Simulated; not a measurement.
# BrClH2NSi radical: an energy map over angle H5–N1–Si2 and dihedral H5–N1–Si2–Cl3

How does the energy of BrClH₂NSi, SMILES N[Si](Cl)Br, spin multiplicity 2 change over two coordinates at once? A grid of runs gives the map.

Computed with an electronic-structure code. Level: UHF/def2-SVP.

## 1. The starting structure

6 atoms, charge 0, spin multiplicity 2.

Atoms are counted from 1 here; the program's logs count them from 0.

Bond lengths: N1–Si2 1.739 Å, N1–H5 1.025 Å, N1–H6 1.024 Å, Si2–Cl3 2.099 Å, Si2–Br4 2.266 Å. Angles: Si2–N1–H5 119.2°, Si2–N1–H6 119.1°, H5–N1–H6 111.9°, N1–Si2–Cl3 105.4°, N1–Si2–Br4 106.6°, Cl3–Si2–Br4 112.3°.

Geometry (Å):

```xyz
6
charge 0, multiplicity 2
N    -0.3507    0.6774    0.5230
Si    0.6452   -0.2594   -0.5510
Cl    1.3762   -1.8476    0.6096
Br   -0.7038   -0.9703   -2.2275
H    -0.0019    0.9007    1.4609
H    -0.9228    1.4351    0.1386
```

This geometry comes from a loose relaxation at PBE in a small basis, which is not shown.

## 2. The minimum at this level

The input, input.yaml:

```yaml
crystal:
  periodic: [false, false, false]
  atoms:
    - { symbol: "N", position_ang: [-0.350716, 0.67744, 0.523007] }
    - { symbol: Si, position_ang: [0.64516, -0.259376, -0.550977] }
    - { symbol: Cl, position_ang: [1.376196, -1.847593, 0.609607] }
    - { symbol: Br, position_ang: [-0.703751, -0.970259, -2.227502] }
    - { symbol: H, position_ang: [-0.001889, 0.900719, 1.46094] }
    - { symbol: H, position_ang: [-0.9228, 1.435068, 0.138624] }
magnetization:
  spin_polarized: true
  initial_magnetization: 1
basis:
  gaussian: { orbitals: def2-SVP }
hamiltonian:
  xc: hf
output:
  forces: true
relax:
  f_tol: 0.003
  max_steps: 120
```

Run with:

```sh
$ dft run input.yaml --threads 1 --pin off --max-ram 2560MiB --backend cpu --events-out ev --progress --plain --runs-dir out
```

Log:

```text
Warning: RAYON_NUM_THREADS=1 ignored (pool sized by the plan → 1); use --threads N
The last accepted step is kept in <dir> (removed where the run ends without a failure and the disk answers)
Engine: dft, aarch64-unknown-linux-gnu
Functional definition: HF
  exchange = exact_x
  correlation = 0
946 factors; integrals over basis functions are off by at most 2.7e-4 eV
mean field evaluation 1: about -91862.0228 eV, gradient 2.1e1 eV
mean field evaluation 2: about -91862.0239 eV, gradient 2.1e1 eV
mean field evaluation 4: about -91864.5013 eV, gradient 2.2e0 eV
mean field evaluation 8: about -91864.5787 eV, gradient 1.4e-1 eV
mean field -91864.57928052 eV, -3375.9610205107 hartree, gradient 1.7e-5 eV, S^2 0.757749; 0 other end points of the search recorded, 0 dependent functions left out
the calculation of the forces begins
reference -91864.57928052 eV, -3375.9610205107 hartree; 38, 37 occupied and 54, 55 virtual orbitals, 946 factors
relax step   1: F+E_penalty+E_count = -91864.57928052 eV  Δ(F+E_penalty+E_count) = +0.000e0 eV  max|allowed force component| = 9.329e-1 eV/Å  Δτ_max = 0.0000 Å  (37 SCF iters, accepted)
these checks for a lower state are left out or cut short: starts, cluster_reference, orbital_swaps, neighbouring_geometries, increment
946 factors; integrals over basis functions are off by at most 2.5e-4 eV
mean field evaluation 16: about -91864.6289 eV, gradient 2.6e-5 eV
mean field -91864.62886253 eV, -3375.9628426160 hartree, gradient 3.1e-5 eV, S^2 0.756735; 0 other end points of the search recorded, 0 dependent functions left out
the calculation of the forces begins
reference -91864.62886253 eV, -3375.9628426160 hartree; 38, 37 occupied and 54, 55 virtual orbitals, 946 factors
relax step   2: F+E_penalty+E_count = -91864.62886253 eV  Δ(F+E_penalty+E_count) = -4.958e-2 eV  max|allowed force component| = 3.195e-1 eV/Å  Δτ_max = 0.0389 Å  (30 SCF iters, accepted)
these checks for a lower state are left out or cut short: starts, cluster_reference, orbital_swaps, neighbouring_geometries, increment
946 factors; integrals over basis functions are off by at most 2.5e-4 eV
mean field -91864.63758810 eV, -3375.9631632749 hartree, gradient 2.7e-5 eV, S^2 0.756569; 0 other end points of the search recorded, 0 dependent functions left out
the calculation of the forces begins
reference -91864.63758810 eV, -3375.9631632749 hartree; 38, 37 occupied and 54, 55 virtual orbitals, 946 factors
relax step   3: F+E_penalty+E_count = -91864.63758810 eV  Δ(F+E_penalty+E_count) = -8.726e-3 eV  max|allowed force component| = 1.981e-1 eV/Å  Δτ_max = 0.0158 Å  (28 SCF iters, accepted)
these checks for a lower state are left out or cut short: starts, cluster_reference, orbital_swaps, neighbouring_geometries, increment
946 factors; integrals over basis functions are off by at most 2.9e-4 eV
mean field -91864.63859401 eV, -3375.9632002412 hartree, gradient 3.1e-5 eV, S^2 0.756796; 0 other end points of the search recorded, 0 dependent functions left out
the calculation of the forces begins
reference -91864.63859401 eV, -3375.9632002412 hartree; 38, 37 occupied and 54, 55 virtual orbitals, 946 factors
relax step   4: F+E_penalty+E_count = -91864.63859401 eV  Δ(F+E_penalty+E_count) = -1.006e-3 eV  max|allowed force component| = 4.067e-1 eV/Å  Δτ_max = 0.1076 Å  (34 SCF iters, accepted)
these checks for a lower state are left out or cut short: starts, cluster_reference, orbital_swaps, neighbouring_geometries, increment
946 factors; integrals over basis functions are off by at most 2.9e-4 eV
mean field evaluation 32: about -91864.6396 eV, gradient 2.2e-5 eV
mean field -91864.63964368 eV, -3375.9632388159 hartree, gradient 2.9e-5 eV, S^2 0.756763; 0 other end points of the search recorded, 0 dependent functions left out
the calculation of the forces begins
reference -91864.63964368 eV, -3375.9632388159 hartree; 38, 37 occupied and 54, 55 virtual orbitals, 946 factors
relax step   5: F+E_penalty+E_count = -91864.63964368 eV  Δ(F+E_penalty+E_count) = -1.050e-3 eV  max|allowed force component| = 3.822e-1 eV/Å  Δτ_max = 0.0054 Å  (28 SCF iters, accepted)
these checks for a lower state are left out or cut short: starts, cluster_reference, orbital_swaps, neighbouring_geometries, increment
946 factors; integrals over basis functions are off by at most 2.6e-4 eV
mean field -91864.64155338 eV, -3375.9633089962 hartree, gradient 2.0e-5 eV, S^2 0.756584; 0 other end points of the search recorded, 0 dependent functions left out
the calculation of the forces begins
reference -91864.64155338 eV, -3375.9633089962 hartree; 38, 37 occupied and 54, 55 virtual orbitals, 946 factors
relax step   6: F+E_penalty+E_count = -91864.64155338 eV  Δ(F+E_penalty+E_count) = -1.910e-3 eV  max|allowed force component| = 2.693e-1 eV/Å  Δτ_max = 0.1063 Å  (30 SCF iters, accepted)
these checks for a lower state are left out or cut short: starts, cluster_reference, orbital_swaps, neighbouring_geometries, increment
946 factors; integrals over basis functions are off by at most 3.3e-4 eV
mean field -91864.64371951 eV, -3375.9633886001 hartree, gradient 2.1e-5 eV, S^2 0.756401; 0 other end points of the search recorded, 0 dependent functions left out
the calculation of the forces begins
reference -91864.64371951 eV, -3375.9633886001 hartree; 38, 37 occupied and 54, 55 virtual orbitals, 946 factors
relax step   7: F+E_penalty+E_count = -91864.64371951 eV  Δ(F+E_penalty+E_count) = -2.166e-3 eV  max|allowed force component| = 2.329e-1 eV/Å  Δτ_max = 0.1660 Å  (32 SCF iters, accepted)
these checks for a lower state are left out or cut short: starts, cluster_reference, orbital_swaps, neighbouring_geometries, increment
946 factors; integrals over basis functions are off by at most 3.2e-4 eV
mean field -91864.63197464 eV, -3375.9629569841 hartree, gradient 8.5e-5 eV, S^2 0.756914; 0 other end points of the search recorded, 0 dependent functions left out
the calculation of the forces begins
reference -91864.63197464 eV, -3375.9629569841 hartree; 38, 37 occupied and 54, 55 virtual orbitals, 946 factors
relax step   8: F+E_penalty+E_count = -91864.63197464 eV  Δ(F+E_penalty+E_count) = +1.174e-2 eV  max|allowed force component| = 3.582e-1 eV/Å  Δτ_max = 0.0565 Å  (26 SCF iters, rejected (line search))
these checks for a lower state are left out or cut short: starts, cluster_reference, orbital_swaps, neighbouring_geometries, increment
946 factors; integrals over basis functions are off by at most 3.2e-4 eV
mean field -91864.64719788 eV, -3375.9635164279 hartree, gradient 2.9e-5 eV, S^2 0.756538; 0 other end points of the search recorded, 0 dependent functions left out
the calculation of the forces begins
reference -91864.64719788 eV, -3375.9635164279 hartree; 38, 37 occupied and 54, 55 virtual orbitals, 946 factors
relax step   9: F+E_penalty+E_count = -91864.64719788 eV  Δ(F+E_penalty+E_count) = -3.478e-3 eV  max|allowed force component| = 6.509e-2 eV/Å  Δτ_max = 0.0266 Å  (27 SCF iters, accepted)
these checks for a lower state are left out or cut short: starts, cluster_reference, orbital_swaps, neighbouring_geometries, increment
946 factors; integrals over basis functions are off by at most 3.2e-4 eV
mean field -91864.64744849 eV, -3375.9635256375 hartree, gradient 2.1e-5 eV, S^2 0.756502; 0 other end points of the search recorded, 0 dependent functions left out
the calculation of the forces begins
reference -91864.64744849 eV, -3375.9635256375 hartree; 38, 37 occupied and 54, 55 virtual orbitals, 946 factors
relax step  10: F+E_penalty+E_count = -91864.64744849 eV  Δ(F+E_penalty+E_count) = -2.506e-4 eV  max|allowed force component| = 4.427e-2 eV/Å  Δτ_max = 0.0067 Å  (29 SCF iters, accepted)
these checks for a lower state are left out or cut short: starts, cluster_reference, orbital_swaps, neighbouring_geometries, increment
946 factors; integrals over basis functions are off by at most 3.2e-4 eV
mean field evaluation 64: about -91864.6475 eV, gradient 4.0e-5 eV
mean field -91864.64746348 eV, -3375.9635261883 hartree, gradient 4.0e-5 eV, S^2 0.756498; 0 other end points of the search recorded, 0 dependent functions left out
the calculation of the forces begins
reference -91864.64746348 eV, -3375.9635261883 hartree; 38, 37 occupied and 54, 55 virtual orbitals, 946 factors
relax step  11: F+E_penalty+E_count = -91864.64746348 eV  Δ(F+E_penalty+E_count) = -1.499e-5 eV  max|allowed force component| = 4.329e-2 eV/Å  Δτ_max = 0.0023 Å  (22 SCF iters, accepted)
these checks for a lower state are left out or cut short: starts, cluster_reference, orbital_swaps, neighbouring_geometries, increment
946 factors; integrals over basis functions are off by at most 3.3e-4 eV
mean field -91864.64750228 eV, -3375.9635276145 hartree, gradient 2.1e-5 eV, S^2 0.756467; 0 other end points of the search recorded, 0 dependent functions left out
the calculation of the forces begins
reference -91864.64750228 eV, -3375.9635276145 hartree; 38, 37 occupied and 54, 55 virtual orbitals, 946 factors
relax step  12: F+E_penalty+E_count = -91864.64750228 eV  Δ(F+E_penalty+E_count) = -3.881e-5 eV  max|allowed force component| = 4.407e-2 eV/Å  Δτ_max = 0.0103 Å  (28 SCF iters, accepted)
these checks for a lower state are left out or cut short: starts, cluster_reference, orbital_swaps, neighbouring_geometries, increment
946 factors; integrals over basis functions are off by at most 3.3e-4 eV
mean field -91864.64755792 eV, -3375.9635296590 hartree, gradient 2.6e-5 eV, S^2 0.756466; 0 other end points of the search recorded, 0 dependent functions left out
the calculation of the forces begins
reference -91864.64755792 eV, -3375.9635296590 hartree; 38, 37 occupied and 54, 55 virtual orbitals, 946 factors
relax step  13: F+E_penalty+E_count = -91864.64755792 eV  Δ(F+E_penalty+E_count) = -5.563e-5 eV  max|allowed force component| = 1.014e-2 eV/Å  Δτ_max = 0.0024 Å  (29 SCF iters, accepted)
these checks for a lower state are left out or cut short: starts, cluster_reference, orbital_swaps, neighbouring_geometries, increment
946 factors; integrals over basis functions are off by at most 3.3e-4 eV
mean field -91864.64758410 eV, -3375.9635306211 hartree, gradient 2.8e-5 eV, S^2 0.756456; 0 other end points of the search recorded, 0 dependent functions left out
the calculation of the forces begins
reference -91864.64758410 eV, -3375.9635306211 hartree; 38, 37 occupied and 54, 55 virtual orbitals, 946 factors
relax step  14: F+E_penalty+E_count = -91864.64758410 eV  Δ(F+E_penalty+E_count) = -2.618e-5 eV  max|allowed force component| = 1.443e-2 eV/Å  Δτ_max = 0.0045 Å  (27 SCF iters, accepted)
these checks for a lower state are left out or cut short: starts, cluster_reference, orbital_swaps, neighbouring_geometries, increment
946 factors; integrals over basis functions are off by at most 3.3e-4 eV
mean field -91864.64760569 eV, -3375.9635314147 hartree, gradient 3.2e-5 eV, S^2 0.756441; 0 other end points of the search recorded, 0 dependent functions left out
the calculation of the forces begins
reference -91864.64760569 eV, -3375.9635314147 hartree; 38, 37 occupied and 54, 55 virtual orbitals, 946 factors
relax step  15: F+E_penalty+E_count = -91864.64760569 eV  Δ(F+E_penalty+E_count) = -2.159e-5 eV  max|allowed force component| = 2.067e-2 eV/Å  Δτ_max = 0.0088 Å  (27 SCF iters, accepted)
these checks for a lower state are left out or cut short: starts, cluster_reference, orbital_swaps, neighbouring_geometries, increment
946 factors; integrals over basis functions are off by at most 3.4e-4 eV
mean field -91864.64762054 eV, -3375.9635319603 hartree, gradient 2.1e-5 eV, S^2 0.756426; 0 other end points of the search recorded, 0 dependent functions left out
the calculation of the forces begins
reference -91864.64762054 eV, -3375.9635319603 hartree; 38, 37 occupied and 54, 55 virtual orbitals, 946 factors
relax step  16: F+E_penalty+E_count = -91864.64762054 eV  Δ(F+E_penalty+E_count) = -1.485e-5 eV  max|allowed force component| = 2.309e-2 eV/Å  Δτ_max = 0.0109 Å  (29 SCF iters, accepted)
these checks for a lower state are left out or cut short: starts, cluster_reference, orbital_swaps, neighbouring_geometries, increment
946 factors; integrals over basis functions are off by at most 3.4e-4 eV
mean field -91864.64761426 eV, -3375.9635317296 hartree, gradient 3.2e-5 eV, S^2 0.756412; 0 other end points of the search recorded, 0 dependent functions left out
the calculation of the forces begins
reference -91864.64761426 eV, -3375.9635317296 hartree; 38, 37 occupied and 54, 55 virtual orbitals, 946 factors
relax step  17: F+E_penalty+E_count = -91864.64761426 eV  Δ(F+E_penalty+E_count) = +6.276e-6 eV  max|allowed force component| = 1.609e-2 eV/Å  Δτ_max = 0.0084 Å  (27 SCF iters, rejected (line search))
these checks for a lower state are left out or cut short: starts, cluster_reference, orbital_swaps, neighbouring_geometries, increment
946 factors; integrals over basis functions are off by at most 3.4e-4 eV
mean field evaluation 96: about -91864.6459 eV, gradient 1.5e-1 eV
mean field -91864.64762976 eV, -3375.9635322992 hartree, gradient 2.7e-5 eV, S^2 0.756424; 0 other end points of the search recorded, 0 dependent functions left out
the calculation of the forces begins
reference -91864.64762976 eV, -3375.9635322992 hartree; 38, 37 occupied and 54, 55 virtual orbitals, 946 factors
relax step  18: F+E_penalty+E_count = -91864.64762976 eV  Δ(F+E_penalty+E_count) = -9.223e-6 eV  max|allowed force component| = 8.752e-3 eV/Å  Δτ_max = 0.0042 Å  (29 SCF iters, accepted)
these checks for a lower state are left out or cut short: starts, cluster_reference, orbital_swaps, neighbouring_geometries, increment
946 factors; integrals over basis functions are off by at most 3.4e-4 eV
mean field -91864.64763108 eV, -3375.9635323475 hartree, gradient 5.3e-5 eV, S^2 0.756420; 0 other end points of the search recorded, 0 dependent functions left out
the calculation of the forces begins
reference -91864.64763108 eV, -3375.9635323475 hartree; 38, 37 occupied and 54, 55 virtual orbitals, 946 factors
relax step  19: F+E_penalty+E_count = -91864.64763108 eV  Δ(F+E_penalty+E_count) = -1.314e-6 eV  max|allowed force component| = 4.009e-3 eV/Å  Δτ_max = 0.0024 Å  (23 SCF iters, accepted)
these checks for a lower state are left out or cut short: starts, cluster_reference, orbital_swaps, neighbouring_geometries, increment
946 factors; integrals over basis functions are off by at most 3.4e-4 eV
mean field -91864.64763133 eV, -3375.9635323568 hartree, gradient 1.3e-5 eV, S^2 0.756420; 0 other end points of the search recorded, 0 dependent functions left out
the calculation of the forces begins
reference -91864.64763133 eV, -3375.9635323568 hartree; 38, 37 occupied and 54, 55 virtual orbitals, 946 factors
relax step  20: F+E_penalty+E_count = -91864.64763133 eV  Δ(F+E_penalty+E_count) = -2.531e-7 eV  max|allowed force component| = 1.076e-3 eV/Å  Δτ_max = 0.0007 Å  (20 SCF iters, accepted)
946 factors; integrals over basis functions are off by at most 3.4e-4 eV
mean field -91864.64763133 eV, -3375.9635323568 hartree, gradient 1.3e-5 eV, S^2 0.756420; 1 other end points of the search recorded, 0 dependent functions left out
the calculation of the forces begins
reference -91864.64763133 eV, -3375.9635323568 hartree; 38, 37 occupied and 54, 55 virtual orbitals, 946 factors
Total energy: -91864.64763133 eV, -3375.9635323568 hartree
Atom 0 at    -0.244955     0.767662     0.478469 Å, force     0.000534    -0.000476    -0.000838 eV/Å
Atom 1 at     0.623606    -0.244236    -0.572145 Å, force    -0.000635    -0.000336    -0.000074 eV/Å
Atom 2 at     1.383224    -1.781706     0.594819 Å, force    -0.000319     0.000347    -0.000164 eV/Å
Atom 3 at    -0.730147    -1.040322    -2.184307 Å, force     0.000669     0.000060     0.000473 eV/Å
Atom 4 at    -0.137137     0.736445     1.473392 Å, force    -0.000146     0.000254    -0.000474 eV/Å
Atom 5 at    -0.852392     1.498156     0.163471 Å, force    -0.000103     0.000151     0.001076 eV/Å
Dipole moment:    -0.055067     0.553810     0.277626 e Å
```

Run time: 70 s. Hardware: 1 thread of Arm Neoverse V2, shared host; peak memory 0.27 GiB.

Relaxation path: (the energy doesn't fall at every step)

```
step  energy from step 1 (eV)  largest force component (eV/Å)
   1                   0.0000                          0.9329
   2                  -0.0496                          0.3195
   3                  -0.0583                          0.1981
   4                  -0.0593                          0.4067
   5                  -0.0604                          0.3822
   6                  -0.0623                          0.2693
   7                  -0.0644                          0.2329
   8                  -0.0527                          0.3582
   9                  -0.0679                          0.0651
  10                  -0.0682                          0.0443
  11                  -0.0682                          0.0433
  12                  -0.0682                          0.0441
  13                  -0.0683                          0.0101
  14                  -0.0683                          0.0144
  15                  -0.0683                          0.0207
  16                  -0.0683                          0.0231
  17                  -0.0683                          0.0161
  18                  -0.0683                          0.0088
  19                  -0.0684                          0.0040
  20                  -0.0684                          0.0011
```

Distances of close pairs at the start and the end, largest changes first:

```
   bond  before (Å)  after (Å)  change (Å)
 N1–Si2       1.739      1.698      -0.041
Si2–Cl3       2.099      2.074      -0.024
  N1–H5       1.025      1.001      -0.024
  N1–H6       1.024      1.001      -0.023
Si2–Br4       2.266      2.251      -0.016
```

## 3. Setting up the map

The axes are (1) angle H5–N1–Si2: 15 values from 87.8 to 157.8 °; (2) dihedral H5–N1–Si2–Cl3: 15 values from −180 to 156 °, periodic.

Nothing else is relaxed (all other coordinates rigid). Energies count from the relaxed molecule at the same level. Points are written as (first, second).

Of the runs on the grid, 3 are shown in the steps below; the others differ only in the two coordinates.

## 4. Point (122.8°, 12°)

The input, input.yaml:

```yaml
crystal:
  periodic: [false, false, false]
  atoms:
    - { symbol: "N", position_ang: [-0.244955, 0.767662, 0.478469] }
    - { symbol: Si, position_ang: [0.623606, -0.244236, -0.572145] }
    - { symbol: Cl, position_ang: [1.51143, -1.694021, 0.616354] }
    - { symbol: Br, position_ang: [-0.761567, -1.170156, -2.085234] }
    - { symbol: H, position_ang: [-0.137488, 0.736823, 1.473442] }
    - { symbol: H, position_ang: [-0.852392, 1.498156, 0.163471] }
magnetization:
  spin_polarized: true
  initial_magnetization: 1
basis:
  gaussian: { orbitals: def2-SVP }
hamiltonian:
  xc: hf
output:
  forces: true
```

Run with:

```sh
$ dft run input.yaml --threads 1 --pin off --max-ram 2560MiB --backend cpu --events-out ev --progress --plain --runs-dir out
```

Log:

```text
Warning: RAYON_NUM_THREADS=1 ignored (pool sized by the plan → 1); use --threads N
[... 4 set-up lines as earlier in the session ...]
876 factors; integrals over basis functions are off by at most 1.3e-3 eV
mean field evaluation 1: about -91862.1014 eV, gradient 2.1e1 eV
mean field evaluation 2: about -91862.1151 eV, gradient 2.1e1 eV
mean field evaluation 4: about -91864.5736 eV, gradient 2.2e0 eV
mean field evaluation 8: about -91864.6447 eV, gradient 2.9e-1 eV
mean field -91864.64669339 eV, -3375.9634978880 hartree, gradient 1.2e-5 eV, S^2 0.756333; 0 other end points of the search recorded, 0 dependent functions left out
the calculation of the forces begins
reference -91864.64669339 eV, -3375.9634978880 hartree; 38, 37 occupied and 54, 55 virtual orbitals, 876 factors
Total energy: -91864.64669339 eV, -3375.9634978880 hartree
Atom 0 at    -0.244955     0.767662     0.478469 Å, force     0.040578     0.005700     0.024884 eV/Å
Atom 1 at     0.623606    -0.244236    -0.572145 Å, force    -0.021876     0.012601     0.006934 eV/Å
Atom 2 at     1.511430    -1.694021     0.616354 Å, force    -0.022498     0.011287    -0.009147 eV/Å
Atom 3 at    -0.761567    -1.170156    -2.085234 Å, force     0.009907    -0.022767    -0.021491 eV/Å
Atom 4 at    -0.137488     0.736823     1.473442 Å, force     0.004406     0.005359     0.000563 eV/Å
Atom 5 at    -0.852392     1.498156     0.163471 Å, force    -0.010516    -0.012180    -0.001743 eV/Å
Dipole moment:    -0.064980     0.560049     0.261579 e Å
```

It took 2.8 s on 1 thread of Arm Neoverse V2, shared host; peak memory 0.23 GiB.

Energy on the map's scale: 0.09 kJ/mol.

(Part 1 of 2 ends here.)
